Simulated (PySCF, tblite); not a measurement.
# Be₂O₂: changes of charge, part 2 of 2

tblite 0.8.0 and PySCF 2.14.0. Atoms count from 0.

## (15) Single point (Be2O2): LDA/ma-def2-SVP

Geometry: PBE-D3(BJ)/def2-SVP.

Job settings and geometry (Å):

```
{"job": {"kind": "sp", "xc": "LDA", "basis": "ma-def2-SVP", "grid": 2}, "charge": 0, "multiplicity": 1}
Be    -0.470676    -0.512448    -0.573879
O      1.048063    -0.417135    -0.509702
Be     0.480709     0.517257     0.550640
O     -1.037962     0.421921     0.486434
```

What it wrote:

```text
coarse grid: 4296 points
cycle   1  E = -178.0595711237  dE =  6.264e-01  |g| = 1.280e+00  |ddm| = 3.709e+00
cycle   2  E = -173.7806341604  dE =  4.279e+00  |g| = 3.830e+00  |ddm| = 5.591e+00
cycle   3  E = -178.3866425557  dE = -4.606e+00  |g| = 2.943e-01  |ddm| = 4.992e+00
cycle   4  E = -178.4124185959  dE = -2.578e-02  |g| = 2.082e-02  |ddm| = 3.836e-01
cycle   5  E = -178.4125304318  dE = -1.118e-04  |g| = 2.382e-03  |ddm| = 4.558e-02
cycle   6  E = -178.4125276287  dE =  2.803e-06  |g| = 4.398e-03  |ddm| = 7.238e-03
cycle   7  E = -178.4125314296  dE = -3.801e-06  |g| = 7.301e-04  |ddm| = 4.074e-03
final grid: 44472 points
cycle   8  E = -178.4303336471  dE = -2.542e-05  |g| = 1.242e-02  |ddm| = 5.952e-02
cycle   9  E = -178.4301705252  dE =  1.631e-04  |g| = 3.123e-02  |ddm| = 3.763e-02
cycle  10  E = -178.4303624201  dE = -1.919e-04  |g| = 2.047e-03  |ddm| = 2.760e-02
cycle  11  E = -178.4303621965  dE =  2.236e-07  |g| = 2.288e-03  |ddm| = 3.403e-03
cycle  12  E = -178.4303632534  dE = -1.057e-06  |g| = 6.089e-05  |ddm| = 1.906e-03
cycle  13  E = -178.4303632543  dE = -9.279e-10  |g| = 7.495e-06  |ddm| = 2.647e-04
converged SCF energy = -178.4303632543
```

Run time: 0.99 s. Hardware: 1 thread of Intel Xeon Platinum 8488C, shared host.

## (16) Single point (Be2O2+ (doublet)): LDA/ma-def2-SVP

Geometry: PBE-D3(BJ)/def2-SVP, that of another charge or spin state.

Job settings and geometry (Å):

```
{"job": {"kind": "sp", "xc": "LDA", "basis": "ma-def2-SVP", "grid": 2}, "charge": 1, "multiplicity": 2}
Be    -0.470676    -0.512448    -0.573879
O      1.048063    -0.417135    -0.509702
Be     0.480709     0.517257     0.550640
O     -1.037962     0.421921     0.486434
```

What it wrote:

```text
final grid: 44472 points
cycle   1  E = -178.0533802734  dE =  1.743e-10  |g| = 2.321e-05  |ddm| = 5.388e-05
converged SCF energy = -178.0533802734
```

It took 2.4 s on 1 thread of Intel Xeon Platinum 8488C, shared host.

## (17) Single point (Be2O2): LDA/ma-def2-SVP

Geometry: PBE-D3(BJ)/def2-SVP, that of another charge or spin state.

Job settings and geometry (Å):

```
{"job": {"kind": "sp", "xc": "LDA", "basis": "ma-def2-SVP", "grid": 2}, "charge": 0, "multiplicity": 1}
Be    -0.549448    -0.503299    -0.724416
O      0.969565    -0.483524    -0.421101
Be     0.569123     0.654239     0.550094
O     -0.948800     0.351711     0.503128
```

What it wrote:

```text
coarse grid: 4296 points
cycle   1  E = -177.9807498428  dE =  6.332e-01  |g| = 1.351e+00  |ddm| = 3.375e+00
cycle   2  E = -171.7149432489  dE =  6.266e+00  |g| = 4.142e+00  |ddm| = 1.495e+01
cycle   3  E = -178.3248430049  dE = -6.610e+00  |g| = 4.533e-01  |ddm| = 1.477e+01
cycle   4  E = -178.3846250847  dE = -5.978e-02  |g| = 3.222e-02  |ddm| = 6.047e-01
cycle   5  E = -178.3848827937  dE = -2.577e-04  |g| = 1.857e-02  |ddm| = 1.263e-01
cycle   6  E = -178.3848672043  dE =  1.559e-05  |g| = 2.130e-02  |ddm| = 3.547e-02
cycle   7  E = -178.3849607386  dE = -9.353e-05  |g| = 9.310e-04  |ddm| = 1.839e-02
cycle   8  E = -178.3849609091  dE = -1.705e-07  |g| = 1.943e-04  |ddm| = 1.850e-03
final grid: 44472 points
cycle   9  E = -178.3989628951  dE = -4.638e-05  |g| = 1.181e-02  |ddm| = 5.879e-02
cycle  10  E = -178.3988217234  dE =  1.412e-04  |g| = 2.887e-02  |ddm| = 2.800e-02
cycle  11  E = -178.3989883082  dE = -1.666e-04  |g| = 2.389e-03  |ddm| = 2.223e-02
cycle  12  E = -178.3989894461  dE = -1.138e-06  |g| = 2.944e-04  |ddm| = 3.226e-03
cycle  13  E = -178.3989894443  dE =  1.839e-09  |g| = 3.177e-04  |ddm| = 5.160e-04
cycle  14  E = -178.3989894651  dE = -2.078e-08  |g| = 7.554e-06  |ddm| = 2.885e-04
cycle  15  E = -178.3989894651  dE = -1.506e-11  |g| = 2.989e-06  |ddm| = 2.736e-05
converged SCF energy = -178.3989894651
```

Run time: 1.1 s. Hardware: 1 thread of Intel Xeon Platinum 8488C, shared host.

## (18) Single point (Be₂O₂+ (doublet)): LDA/ma-def2-SVP

Geometry: PBE-D3(BJ)/def2-SVP.

Job settings and geometry (Å):

```
{"job": {"kind": "sp", "xc": "LDA", "basis": "ma-def2-SVP", "grid": 2}, "charge": 1, "multiplicity": 2}
Be    -0.549448    -0.503299    -0.724416
O      0.969565    -0.483524    -0.421101
Be     0.569123     0.654239     0.550094
O     -0.948800     0.351711     0.503128
```

What it wrote:

```text
final grid: 44472 points
cycle   1  E = -178.0647027825  dE =  2.406e-10  |g| = 3.371e-05  |ddm| = 8.872e-05
converged SCF energy = -178.0647027825
```

It took 2.5 s on 1 thread of Intel Xeon Platinum 8488C, shared host.

## (19) Single point (Be₂O₂): LDA/ma-def2-SVP in N,N-dimethylformamide

Geometry: PBE-D3(BJ)/def2-SVP.

Job settings and geometry (Å):

```
{"job": {"kind": "sp", "xc": "LDA", "basis": "ma-def2-SVP", "grid": 2, "solvent": "N,N-dimethylformamide"}, "charge": 0, "multiplicity": 1}
Be    -0.470676    -0.512448    -0.573879
O      1.048063    -0.417135    -0.509702
Be     0.480709     0.517257     0.550640
O     -1.037962     0.421921     0.486434
```

What it wrote:

```text
final grid: 44472 points
cycle   1  E = -178.4650102758  dE = -1.654e-03  |g| = 1.107e-01  |ddm| = 5.089e-01
cycle   2  E = -178.4524142916  dE =  1.260e-02  |g| = 2.786e-01  |ddm| = 4.973e-01
cycle   3  E = -178.4675485971  dE = -1.513e-02  |g| = 7.801e-03  |ddm| = 2.567e-01
cycle   4  E = -178.4675630471  dE = -1.445e-05  |g| = 1.067e-03  |ddm| = 3.806e-02
cycle   5  E = -178.4675632675  dE = -2.204e-07  |g| = 1.228e-04  |ddm| = 9.937e-04
cycle   6  E = -178.4675632655  dE =  1.945e-09  |g| = 1.665e-04  |ddm| = 2.779e-04
cycle   7  E = -178.4675632709  dE = -5.407e-09  |g| = 8.682e-06  |ddm| = 1.328e-04
converged SCF energy = -178.4675632709
```

It took 0.49 s on 1 thread of Intel Xeon Platinum 8488C, shared host.

## (20) Single point (Be₂O₂+ (doublet)): LDA/ma-def2-SVP in N,N-dimethylformamide

Geometry: PBE-D3(BJ)/def2-SVP.

Job settings and geometry (Å):

```
{"job": {"kind": "sp", "xc": "LDA", "basis": "ma-def2-SVP", "grid": 2, "solvent": "N,N-dimethylformamide"}, "charge": 1, "multiplicity": 2}
Be    -0.549448    -0.503299    -0.724416
O      0.969565    -0.483524    -0.421101
Be     0.569123     0.654239     0.550094
O     -0.948800     0.351711     0.503128
```

What it wrote:

```text
final grid: 44472 points
cycle   1  E = -178.2032784637  dE = -2.324e-03  |g| = 5.819e-02  |ddm| = 2.940e-01
cycle   2  E = -178.1997130450  dE =  3.565e-03  |g| = 1.121e-01  |ddm| = 2.156e-01
cycle   3  E = -178.2046693758  dE = -4.956e-03  |g| = 6.537e-03  |ddm| = 1.064e-01
cycle   4  E = -178.2046791693  dE = -9.794e-06  |g| = 4.745e-03  |ddm| = 1.742e-02
cycle   5  E = -178.2046858705  dE = -6.701e-06  |g| = 2.754e-03  |ddm| = 5.668e-03
cycle   6  E = -178.2046892380  dE = -3.368e-06  |g| = 2.430e-04  |ddm| = 2.555e-03
cycle   7  E = -178.2046892800  dE = -4.192e-08  |g| = 6.883e-05  |ddm| = 1.075e-03
cycle   8  E = -178.2046892820  dE = -2.045e-09  |g| = 4.183e-06  |ddm| = 1.120e-04
converged SCF energy = -178.2046892820
```

Run time: 0.76 s. Hardware: 1 thread of Intel Xeon Platinum 8488C, shared host.

## (21) Changes of charge: LDA/ma-def2-SVP

This step combines the energies above: geometries from PBE-D3(BJ)/def2-SVP, zero-point and thermal terms from GFN2-xTB.

Job settings and geometry (Å):

```
{"job": {"kind": "rx", "dirs": [1], "deep": 3, "geom": {"xc": "PBE", "basis": "def2-SVP", "d3": "d3bj", "grid": 1}, "level": {"xc": "LDA", "basis": "ma-def2-SVP", "solvents": ["N,N-dimethylformamide"]}}, "charge": 0, "multiplicity": 1}
Be    -0.470676    -0.512448    -0.573879
O      1.048063    -0.417135    -0.509702
Be     0.480709     0.517257     0.550640
O     -1.037962     0.421921     0.486434
```

Output (the driver's rows laid out field by field):

```text
ionisation and electron attachment, LDA/ma-def2-SVP // PBE-D3(BJ)/def2-SVP

row 1
  change                  oxidation
  charge                  1
  multiplicity            2
  vertical_ev             10.2582
  vertical_s2             0.757
  formula                 Be2O2
  kept                    yes
  pieces                  1
  point_group             C2v
  adiabatic_electronic_ev 9.9501
  adiabatic_ev            9.9405
  free_energy_ev          9.8979
  s2                      0.755
  bonds_moved             0 2 1.797 2.053; 0 1 1.523 1.549; 1 2 1.523 1.549; 0 3 1.523 1.548
  spin_on                 1 O 0.513; 3 O 0.512
  charge_moved            1 O 0.405; 3 O 0.404; 2 Be 0.095; 0 Be 0.095
  vertical_back_ev        9.0964
  relaxation_parent_ev    0.8537
  relaxation_ion_ev       0.3081
  reorganisation_ev       1.1618
  solution                solvent N,N-dimethylformamide, absolute_potential_v 7.1009, solvation_parent_kj -97.67, solvation_ion_kj -367.53
```

Run time: 8.7 s. Hardware: 1 thread of Intel Xeon Platinum 8488C, shared host.

Energy taken up on oxidation, or given off on reduction (eV; adiabatic with zero-point energy):

```
                    change  product  vertical  adiabatic  free energy  reorganisation  ⟨S²⟩
oxidation (multiplicity 2)    Be2O2     10.26       9.94         9.90            1.16  0.76
```


## (22) Outcome

What follows sums up all 2 parts.

```
                                    quantity                                 value
   strongest single infrared mode (GFN2-xTB)                  939 cm⁻¹, 540 km/mol
                zero-point energy (GFN2-xTB)                          5.8 kcal/mol
                                 point group                                   D2h
        rotational constants (main isotopes)                34.72, 10.45, 8.03 GHz
ionisation energy (B3LYP-D3(BJ)/ma-def2-SVP)  vertical 10.04 eV, adiabatic 9.77 eV
         ionisation energy (LDA/ma-def2-SVP)  vertical 10.26 eV, adiabatic 9.94 eV
```

In words: All 6 modes are real, so the xTB geometry is a minimum. The strongest single mode, at 939 cm⁻¹, is carried by Be0, Be2, O3, O1. GFN2-xTB is a fitted tight-binding method: band positions and strengths are rough. Its intensities can rank the bands wrongly. Relaxing lowered the energy by 0.034 eV in 8 steps; the close pair that moved most is Be0–O1, from 1.504 to 1.523 Å (PBE/def2-SVP). At B3LYP-D3(BJ)/ma-def2-SVP, relaxation with the zero-point term after oxidation moves the energy taken up from 10.04 eV (vertical) to 9.77 eV (adiabatic, with zero-point energy).
